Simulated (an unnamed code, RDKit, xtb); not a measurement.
# Isomers of C4H3ClF2O2, a sample narrowed down

Which of a sample of isomers of C4H3ClF2O2 is the most stable in the gas at 298.15 K, and what are its properties? The sample is small against all isomers, and the most stable one of this formula need not be in it.

The funnel: GFN2-xTB relaxations, single points with a density functional, relaxations at PBE-D3(BJ)/def2-SVP, harmonic vibrations (at GFN2-xTB), and a last energy at a higher level. All values are calculated.

## (1) Candidates

Isomers were taken from a list of plausible structures; this is a sample, not all of them. That gives 5 candidates.

```
label                  SMILES     spin
 c013  O=C[C@]1(C(F)(F)Cl)CO1  singlet
 c131    CO/C(F)=C(\F)C(=O)Cl  singlet
 c413        O=C=COC(F)(F)CCl  singlet
 c696      C=C(Cl)OC(=O)C(F)F  singlet
 c982    O=C(O)/C=C\C(F)(F)Cl  singlet
```

Candidates are built by distance geometry, with a force field where one applies, in up to four conformers (letters a to d).

## (2) Search with GFN2-xTB

All 15 starts are relaxed the same way. One of them, c696a (taken from a list of plausible isomers, embedded by distance geometry and MMFF94), in full:

The input, start.xyz:

```xyz
12
c696a
C     -2.194889    -2.500637     1.588626
C     -1.780233    -1.739670     0.559311
C     -0.323679     0.039123     0.926071
C     -0.270684     1.540857     0.909965
Cl    -1.490859    -2.454023    -0.960827
F     -1.429307     2.120797     1.389377
F      0.703074     2.097218     1.691457
O     -1.659941    -0.352516     0.719754
O      0.632011    -0.689774     0.965520
H     -2.328909    -3.559631     1.484139
H     -2.420367    -2.044921     2.563593
H     -0.158696     1.899691    -0.105296
```

Run with:

```
xtb start.xyz --gfn 2 --opt
```

Log, cut to the lines that bear on the results:

```text
* xtb version 6.7.1
[...]
          :  # basis functions                  45          :
[...]
          :  # electrons                        52          :
[...]
          :  Hamiltonian                  GFN2-xTB          :
[...]
          :  net charge                          0          :
          :  unpaired electrons                  0          :
[...]
   *** convergence criteria satisfied after 14 iterations ***
[...]
   *** GEOMETRY OPTIMIZATION CONVERGED AFTER 20 ITERATIONS ***
[...]
   *** convergence criteria satisfied after 3 iterations ***
[...]
         ::                     SUMMARY                     ::
         :::::::::::::::::::::::::::::::::::::::::::::::::::::
         :: total energy             -32.206857316657 Eh    ::
         :: gradient norm              0.000803230071 Eh/a0 ::
         :: HOMO-LUMO gap              3.775488934192 eV    ::
         ::.................................................::
         :: SCC energy               -32.415487598372 Eh    ::
         :: -> isotropic ES            0.065790411329 Eh    ::
         :: -> anisotropic ES          0.002230531922 Eh    ::
         :: -> anisotropic XC         -0.011238015610 Eh    ::
         :: -> dispersion             -0.008601451988 Eh    ::
         :: repulsion energy           0.208630281714 Eh    ::
         :: add. restraining           0.000000000000 Eh    ::
         :: total charge               0.000000000000 e     ::
         :::::::::::::::::::::::::::::::::::::::::::::::::::::
[...]
        26        2.0000           -0.4339807             -11.8092 (HOMO)
        27                         -0.2952340              -8.0337 (LUMO)
[...]
     #   Z          covCN         q      C6AA      α(0)
     1   6          2.873    -0.118    30.991     9.126
     2   6          2.752     0.223    23.297     7.904
     3   6          2.712     0.356    20.949     7.492
     4   6          3.465     0.280    18.115     6.399
     5  17          0.942    -0.116   102.759    15.508
     6   9          0.786    -0.198    11.216     3.956
     7   9          0.787    -0.193    11.163     3.947
     8   8          1.721    -0.209    17.470     5.643
     9   8          0.856    -0.324    20.215     6.028
    10   1          0.926     0.101     1.774     2.083
    11   1          0.926     0.103     1.760     2.075
    12   1          0.923     0.094     1.844     2.124
[...]
     #   Z sym  total        # sym  WBO       # sym  WBO       # sym  WBO
 ---------------------------------------------------------------------------
     1   6      3.973 --     2      1.861    10      0.966    11      0.959
     2   6      3.876 --     1      1.861     5      0.996     8      0.981
     3   6      3.934 --     9      1.825     8      1.117     4      0.903
     4   6      3.863 --     7      0.969     6      0.967    12      0.931
                             3      0.903
     5  17      1.169 --     2      0.996
     6   9      1.064 --     4      0.967
     7   9      1.068 --     4      0.969
     8   8      2.395 --     3      1.117     2      0.981     9      0.182
     9   8      2.121 --     3      1.825     8      0.182
    10   1      0.989 --     1      0.966
    11   1      0.989 --     1      0.959
    12   1      0.990 --     4      0.931
[...]
molecular dipole:
                 x           y           z       tot (Debye)
 q only:       -0.978      -0.471      -0.009
   full:       -0.920      -0.474      -0.330       2.760
molecular quadrupole (traceless):
[...]
          | TOTAL ENERGY              -32.206857316657 Eh   |
          | GRADIENT NORM               0.000803230071 Eh/α |
          | HOMO-LUMO GAP               3.775488934192 eV   |
           -------------------------------------------------
[...]
```

## (3) The minima found

15 of the 15 relaxations converged; 1 ended on a minimum already found. 14 distinct structures remain:

```
label  start            SMILES after     spin  energy (kcal/mol)
c982b  drawn    O=C(O)/C=C\C(F)(F)Cl  singlet                0.0
c982c  drawn    O=C(O)/C=C\C(F)(F)Cl  singlet                0.1
c696a  drawn      C=C(Cl)OC(=O)C(F)F  singlet                5.5
c696b  drawn      C=C(Cl)OC(=O)C(F)F  singlet                5.8
c131a  drawn    CO/C(F)=C(\F)C(=O)Cl  singlet                6.4
c131c  drawn    CO/C(F)=C(\F)C(=O)Cl  singlet                7.7
c131b  drawn    CO/C(F)=C(\F)C(=O)Cl  singlet                8.3
c413a  drawn        O=C=COC(F)(F)CCl  singlet               10.9
c413c  drawn        O=C=COC(F)(F)CCl  singlet               14.8
c413b  drawn        O=C=COC(F)(F)CCl  singlet               15.7
c413d  drawn        O=C=COC(F)(F)CCl  singlet               17.1
c013b  drawn  O=C[C@]1(C(F)(F)Cl)CO1  singlet               23.5
c013c  drawn  O=C[C@]1(C(F)(F)Cl)CO1  singlet               24.4
c013a  drawn  O=C[C@]1(C(F)(F)Cl)CO1  singlet               26.5
```

## (4) Single points on the low minima

A choice of the minima (the low ones first, few conformers of a pattern, up to a cap) and the lowest that fell apart get a single point at r2SCAN-D4/def2-SVP on the tight-binding geometry, and one at HF/STO-3G for comparison. The lowest singlets are also tried as triplets at the same geometry (label ending in t). Within 30 kcal/mol but not screened, among others: c131b, c413b, c413d, c013a. The first, c982b:

The input, input.yaml:

```yaml
crystal:
  periodic: [false, false, false]
  atoms:
    - {symbol: C, position_ang: [0.878686, 0.795993, -0.904970]}
    - {symbol: C, position_ang: [-0.376832, 0.730033, -0.102478]}
    - {symbol: C, position_ang: [-0.668857, -0.182090, 0.814760]}
    - {symbol: C, position_ang: [0.208291, -1.317139, 1.232318]}
    - {symbol: Cl, position_ang: [1.309576, -0.793043, 2.552394]}
    - {symbol: F, position_ang: [-0.532660, -2.339211, 1.702842]}
    - {symbol: F, position_ang: [0.948291, -1.835980, 0.240346]}
    - {symbol: O, position_ang: [0.897383, 1.029519, -2.081840]}
    - {symbol: O, position_ang: [1.970662, 0.606093, -0.168279]}
    - {symbol: H, position_ang: [2.769771, 0.635373, -0.718948]}
    - {symbol: H, position_ang: [-1.105272, 1.483447, -0.364981]}
    - {symbol: H, position_ang: [-1.612167, -0.167902, 1.342000]}
basis:
  gaussian: {orbitals: def2-SVP}
hamiltonian: {xc: {name: r2SCAN}, dispersion: d4}
scf: {lower_state_search: "off"}
```

Run with:

```
dft run input.yaml --threads 4 --pin off --max-ram 7830MiB --events-out events.jsonl --progress --plain --runs-dir runs
```

Log, cut to the lines that bear on the results:

```text
Warning: RAYON_NUM_THREADS=4 ignored (pool sized by the plan → 4); use --threads N
Functional definition: r2SCAN
  name "r2SCAN"
[...]
1583 factors; their error is unknown
[...]
mean field -26225.11498059 eV, -963.7551995154 hartree, gradient 7.3e-6 eV, S^2 0.000000; 0 other end points of the search recorded, 0 dependent functions left out
reference -26225.11498795 eV, -963.7551997857 hartree; 39, 39 occupied and 106, 106 virtual orbitals, 1583 factors
Total energy: -26225.20340311 eV, -963.7584489829 hartree
Checks for a lower state left out: stability, starts, cluster_reference, orbital_swaps, neighbouring_geometries, increment
```

Run time: 2.2 s. Hardware: 4 threads of Arm Neoverse V1, shared host; peak memory 0.2 GiB.

Relative energies in kcal/mol, each column from its lowest structure that stays in one piece:

```
 label                  SMILES     spin  GFN2-xTB  HF/STO-3G  r2SCAN-D4/def2-SVP
 c982c    O=C(O)/C=C\C(F)(F)Cl  singlet       0.1        0.0                 0.0
 c982b    O=C(O)/C=C\C(F)(F)Cl  singlet       0.0        0.8                 0.0
 c696a      C=C(Cl)OC(=O)C(F)F  singlet       5.5        7.9                18.7
 c696b      C=C(Cl)OC(=O)C(F)F  singlet       5.8        8.1                18.9
 c131c    CO/C(F)=C(\F)C(=O)Cl  singlet       7.7        3.1                20.7
 c131a    CO/C(F)=C(\F)C(=O)Cl  singlet       6.4        3.1                20.8
 c413a        O=C=COC(F)(F)CCl  singlet      10.9       15.3                29.5
 c413c        O=C=COC(F)(F)CCl  singlet      14.8       17.5                31.4
 c013b  O=C[C@]1(C(F)(F)Cl)CO1  singlet      23.5        7.4                33.3
 c013c  O=C[C@]1(C(F)(F)Cl)CO1  singlet      24.4        8.2                35.0
c982ct    O=C(O)/C=C\C(F)(F)Cl  triplet         –          –                80.7
c696at      C=C(Cl)OC(=O)C(F)F  triplet         –          –               109.2
```

Measured from c982c, GFN2-xTB misplaces c413a by 19 kcal/mol against r2SCAN-D4/def2-SVP, so minima dropped on its energies alone could hide the lowest isomer.

## (5) Third filter: density-functional geometries

3 candidates are relaxed at PBE-D3(BJ)/def2-SVP (chosen among the lowest in one piece, one conformer a pattern). The first, c982c:

The input, input.yaml:

```yaml
crystal:
  periodic: [false, false, false]
  atoms:
    - {symbol: C, position_ang: [-1.926441, -1.398103, 0.337320]}
    - {symbol: C, position_ang: [-1.887721, 0.046082, 0.689971]}
    - {symbol: C, position_ang: [-0.867702, 0.664312, 1.272569]}
    - {symbol: C, position_ang: [0.398049, 0.013167, 1.730228]}
    - {symbol: Cl, position_ang: [1.510340, -0.227431, 0.345009]}
    - {symbol: F, position_ang: [0.211982, -1.159151, 2.352610]}
    - {symbol: F, position_ang: [1.026103, 0.799041, 2.630415]}
    - {symbol: O, position_ang: [-0.978579, -2.088215, 0.082186]}
    - {symbol: O, position_ang: [-3.188643, -1.836382, 0.293703]}
    - {symbol: H, position_ang: [-3.213583, -2.778673, 0.062401]}
    - {symbol: H, position_ang: [-2.781505, 0.593583, 0.430810]}
    - {symbol: H, position_ang: [-0.893343, 1.726416, 1.470489]}
basis:
  gaussian:
    orbitals: def2-SVP
hamiltonian:
  xc: {name: PBE}
  dispersion: d3bj
scf:
  lower_state_search: "off"
relax:
  f_tol: 0.006
```

Run with:

```
dft run input.yaml --threads 4 --pin off --max-ram 7830MiB --events-out events.jsonl --progress --plain --runs-dir runs
```

Log, cut to the lines that bear on the results:

```text
Warning: RAYON_NUM_THREADS=4 ignored (pool sized by the plan → 4); use --threads N
[...]
Functional definition: PBE
  name "PBE"
[...]
1583 factors; their error is unknown
[...]
mean field -26213.11962155 eV, -963.3143782014 hartree, gradient 5.5e-6 eV, S^2 0.000000; 0 other end points of the search recorded, 0 dependent functions left out
[...]
reference -26213.11965008 eV, -963.3143792496 hartree; 39, 39 occupied and 106, 106 virtual orbitals, 1583 factors
relax step   1: F+E_penalty+E_count = -26213.43369205 eV  Δ(F+E_penalty+E_count) = +0.000e0 eV  max|allowed force component| = 1.281e0 eV/Å  Δτ_max = 0.0000 Å  (21 SCF iters, accepted)
[...]
relax step   4: F+E_penalty+E_count = -26213.54210794 eV  Δ(F+E_penalty+E_count) = -1.385e-3 eV  max|allowed force component| = 2.578e-1 eV/Å  Δτ_max = 0.0354 Å  (22 SCF iters, accepted)
[...]
Atom 3 at     0.476423     0.043519     1.734574 Å, force     0.000214     0.000265     0.003802 eV/Å
Atom 4 at     1.558137    -0.182733     0.306216 Å, force     0.001024    -0.000361    -0.001046 eV/Å
Atom 5 at     0.368328    -1.116755     2.403101 Å, force    -0.000091     0.001167    -0.000966 eV/Å
Atom 6 at     1.076589     0.933192     2.568970 Å, force    -0.000943    -0.001540    -0.002039 eV/Å
Atom 7 at    -1.071552    -2.245656     0.335251 Å, force     0.000834    -0.001192     0.000387 eV/Å
Atom 8 at    -3.275975    -1.781573     0.074619 Å, force     0.001558    -0.000459     0.000694 eV/Å
Atom 9 at    -3.250084    -2.732632    -0.168563 Å, force     0.000587     0.000295     0.000155 eV/Å
Atom 10 at    -2.811683     0.581860     0.535231 Å, force     0.000647     0.000088     0.000164 eV/Å
Atom 11 at    -0.906288     1.704946     1.465748 Å, force    -0.000679    -0.000092     0.000025 eV/Å
Dipole moment:    -0.545254     0.209199    -0.115954 e Å
Checks for a lower state left out: stability, starts, cluster_reference, orbital_swaps, neighbouring_geometries, increment
```

Run time: 23 s. Hardware: 4 threads of Arm Neoverse V1, shared host; peak memory 0.2 GiB.

Energy change by step (eV): 0.0000, -0.0911, -0.1070, -0.1084, -0.1035, -0.1116, -0.1145, -0.1154, -0.1157, -0.1160, -0.1161, -0.1160, -0.1161, -0.1161, -0.1161.

After the run. Bond lengths: C1–C2 1.490 Å, C2–C3 1.349 Å, C3–C4 1.510 Å, C4–Cl5 1.806 Å, C4–F6 1.343 Å, C4–F7 1.359 Å, C1–O8 1.216 Å, C1–O9 1.361 Å, O9–H10 0.982 Å, C2–H11 1.101 Å, C3–H12 1.102 Å. Some angles: C1–C2–C3 126.5°, C2–C1–O8 126.8°, C2–C1–O9 109.9°, O8–C1–O9 123.2°, C2–C3–C4 129.1°, C3–C4–Cl5 110.2°, C3–C4–F6 113.7°, C3–C4–F7 108.5°, Cl5–C4–F6 109.5°, Cl5–C4–F7 107.6°.

## (6) The relaxed candidates

```
label     spin  r2SCAN-D4/def2-SVP (kcal/mol)  PBE-D3(BJ)/def2-SVP, relaxed (kcal/mol)  time
c982c  singlet                            0.0                                      0.0  23 s
c696a  singlet                           18.7                                     17.6  35 s
c131c  singlet                           20.7                                     19.3  10 s
```

c982c: Bond lengths: C1–C2 1.490 Å, C2–C3 1.349 Å, C3–C4 1.510 Å, C4–Cl5 1.806 Å, C4–F6 1.343 Å, C4–F7 1.359 Å, C1–O8 1.216 Å, C1–O9 1.361 Å, O9–H10 0.982 Å, C2–H11 1.101 Å, C3–H12 1.102 Å. Some angles: C1–C2–C3 126.5°, C2–C1–O8 126.8°, C2–C1–O9 109.9°, O8–C1–O9 123.2°, C2–C3–C4 129.1°, C3–C4–Cl5 110.2°, C3–C4–F6 113.7°, C3–C4–F7 108.5°, Cl5–C4–F6 109.5°, Cl5–C4–F7 107.6°.

c696a: Bond lengths: C1–C2 1.339 Å, C3–C4 1.542 Å, C2–Cl5 1.737 Å, C4–F6 1.364 Å, C4–F7 1.350 Å, C2–O8 1.384 Å, C3–O8 1.376 Å, C3–O9 1.200 Å, C1–H10 1.097 Å, C1–H11 1.098 Å, C4–H12 1.116 Å. Some angles: C1–C2–Cl5 124.2°, C1–C2–O8 121.8°, Cl5–C2–O8 113.9°, C3–C4–F6 109.0°, C3–C4–F7 109.0°, F6–C4–F7 109.5°, C4–C3–O8 108.0°, C4–C3–O9 126.2°, O8–C3–O9 125.8°, C2–O8–C3 118.1°.

c131c: Bond lengths: C2–C3 1.378 Å, C3–C4 1.462 Å, C4–Cl5 1.818 Å, C2–F6 1.318 Å, C3–F7 1.354 Å, C1–O8 1.438 Å, C2–O8 1.321 Å, C4–O9 1.203 Å, C1–H10 1.104 Å, C1–H11 1.107 Å, C1–H12 1.107 Å. Some angles: C2–C3–C4 122.9°, C2–C3–F7 118.6°, C4–C3–F7 118.5°, C3–C2–F6 119.8°, C3–C2–O8 130.3°, F6–C2–O8 109.8°, C3–C4–Cl5 111.0°, C3–C4–O9 127.6°, Cl5–C4–O9 121.4°, C1–O8–C2 122.6°.

## (7) Vibrations and thermal terms

The lowest few in one piece go on as finalists. In this search the thermal terms come from GFN2-xTB at its own nearest minimum. The first, c982c:

The input, start.xyz:

```xyz
12
c982c
C     -1.993015    -1.454116     0.388489
C     -1.912234    -0.012999     0.756551
C     -0.849690     0.617593     1.297522
C      0.476423     0.043519     1.734574
Cl     1.558137    -0.182733     0.306216
F      0.368328    -1.116755     2.403101
F      1.076589     0.933192     2.568970
O     -1.071552    -2.245656     0.335251
O     -3.275975    -1.781573     0.074619
H     -3.250084    -2.732632    -0.168563
H     -2.811683     0.581860     0.535231
H     -0.906288     1.704946     1.465748
```

Run with:

```
xtb start.xyz --gfn 2 --ohess tight
```

Log, cut to the lines that bear on the results:

```text
* xtb version 6.7.1
[...]
          :  # basis functions                  45          :
[...]
          :  # electrons                        52          :
[...]
          :  Hamiltonian                  GFN2-xTB          :
[...]
          :  net charge                          0          :
          :  unpaired electrons                  0          :
[...]
   *** convergence criteria satisfied after 14 iterations ***
[...]
   *** GEOMETRY OPTIMIZATION CONVERGED AFTER 19 ITERATIONS ***
[...]
   *** convergence criteria satisfied after 3 iterations ***
[...]
         ::                     SUMMARY                     ::
         :::::::::::::::::::::::::::::::::::::::::::::::::::::
         :: total energy             -32.215442410444 Eh    ::
         :: gradient norm              0.000293735540 Eh/a0 ::
         :: HOMO-LUMO gap              3.400977706234 eV    ::
         ::.................................................::
         :: SCC energy               -32.428067055853 Eh    ::
         :: -> isotropic ES            0.078021540869 Eh    ::
         :: -> anisotropic ES         -0.000103735421 Eh    ::
         :: -> anisotropic XC         -0.010316750641 Eh    ::
         :: -> dispersion             -0.009318240971 Eh    ::
         :: repulsion energy           0.212624645409 Eh    ::
         :: add. restraining           0.000000000000 Eh    ::
         :: total charge              -0.000000000000 e     ::
         :::::::::::::::::::::::::::::::::::::::::::::::::::::
[...]
        26        2.0000           -0.4426517             -12.0452 (HOMO)
        27                         -0.3176680              -8.6442 (LUMO)
[...]
molecular dipole:
                 x           y           z       tot (Debye)
 q only:       -1.452       0.582      -0.295
   full:       -1.461       0.382      -0.478       4.026
molecular quadrupole (traceless):
[...]
          | TOTAL ENERGY              -32.215442410487 Eh   |
          | TOTAL ENTHALPY            -32.138510754193 Eh   |
          | TOTAL FREE ENERGY         -32.183449325052 Eh   |
          | GRADIENT NORM               0.000293163237 Eh/α |
[...]
```

## (8) Thermal terms of the finalists

As xtb prints them, at 298.15 K, with its own treatment of low modes:

```
label                SMILES     spin  lowest mode (cm⁻¹)  zero-point (kcal/mol)  G − E (kcal/mol)
c982c  O=C(O)/C=C\C(F)(F)Cl  singlet                  28                   42.0              20.1
c696a    C=C(Cl)OC(=O)C(F)F  singlet                  17                   41.6              19.1
c131c  CO/C(F)=C(\F)C(=O)Cl  singlet                  48                   42.2              19.9
```

## (9) Energies at the top level

Each finalist gets a single point at CCSD(T)/def2-SVP + MP2/def2-TZVPP - MP2/def2-SVP.

c982c, CCSD(T)/def2-SVP:

The input, input.yaml:

```yaml
crystal:
  periodic: [false, false, false]
  atoms:
    - {symbol: C, position_ang: [-1.993015, -1.454116, 0.388489]}
    - {symbol: C, position_ang: [-1.912234, -0.012999, 0.756551]}
    - {symbol: C, position_ang: [-0.849690, 0.617593, 1.297522]}
    - {symbol: C, position_ang: [0.476423, 0.043519, 1.734574]}
    - {symbol: Cl, position_ang: [1.558137, -0.182733, 0.306216]}
    - {symbol: F, position_ang: [0.368328, -1.116755, 2.403101]}
    - {symbol: F, position_ang: [1.076589, 0.933192, 2.568970]}
    - {symbol: O, position_ang: [-1.071552, -2.245656, 0.335251]}
    - {symbol: O, position_ang: [-3.275975, -1.781573, 0.074619]}
    - {symbol: H, position_ang: [-3.250084, -2.732632, -0.168563]}
    - {symbol: H, position_ang: [-2.811683, 0.581860, 0.535231]}
    - {symbol: H, position_ang: [-0.906288, 1.704946, 1.465748]}
basis:
  gaussian:
    orbitals: def2-SVP
correlation:
  method: ccsd_t
  frozen_orbitals: {O: 1, Cl: 5, F: 1, C: 1, H: 0}
```

Run with:

```
dft run input.yaml --threads 4 --pin off --max-ram 7830MiB --events-out events.jsonl --progress --plain --runs-dir runs
```

Log, cut to the lines that bear on the results:

```text
Warning: RAYON_NUM_THREADS=4 ignored (pool sized by the plan → 4); use --threads N
Functional definition: HF
  name "HF"
[...]
1418 factors; integrals over basis functions are off by at most 1.3e-3 eV
[...]
mean field -26143.64716047 eV, -960.7613123469 hartree, gradient 1.7e-6 eV, S^2 0.000000; 0 other end points of the search recorded, 0 dependent functions left out; unrestricted orbitals would lower it
13 core orbitals not correlated: weight in the atoms' cores, before any rotation towards them, 1.000 or more for the frozen orbitals, at most 0.000 for the correlated occupied ones
reference -26143.64716047 eV, -960.7613123469 hartree; 26, 26 occupied and 106, 106 virtual orbitals, 1418 factors
second order -37.70583213 eV of doubles, -0.00000000 eV of singles
cycle   1  -37.63420187 eV  change    7.2e-2 eV  update   1.5e-1
[...]
cycle  10  -38.81286384 eV  change   -2.8e-5 eV  update   2.3e-5
perturbative correction -1.18512143 eV, -0.0435524094 hartree
Total energy: -26183.64514574 eV, -962.2312111940 hartree
```

It took 52 s on 4 threads of Arm Neoverse V1, shared host; peak memory 1.4 GiB.

(Part 1 of 2 ends here.)
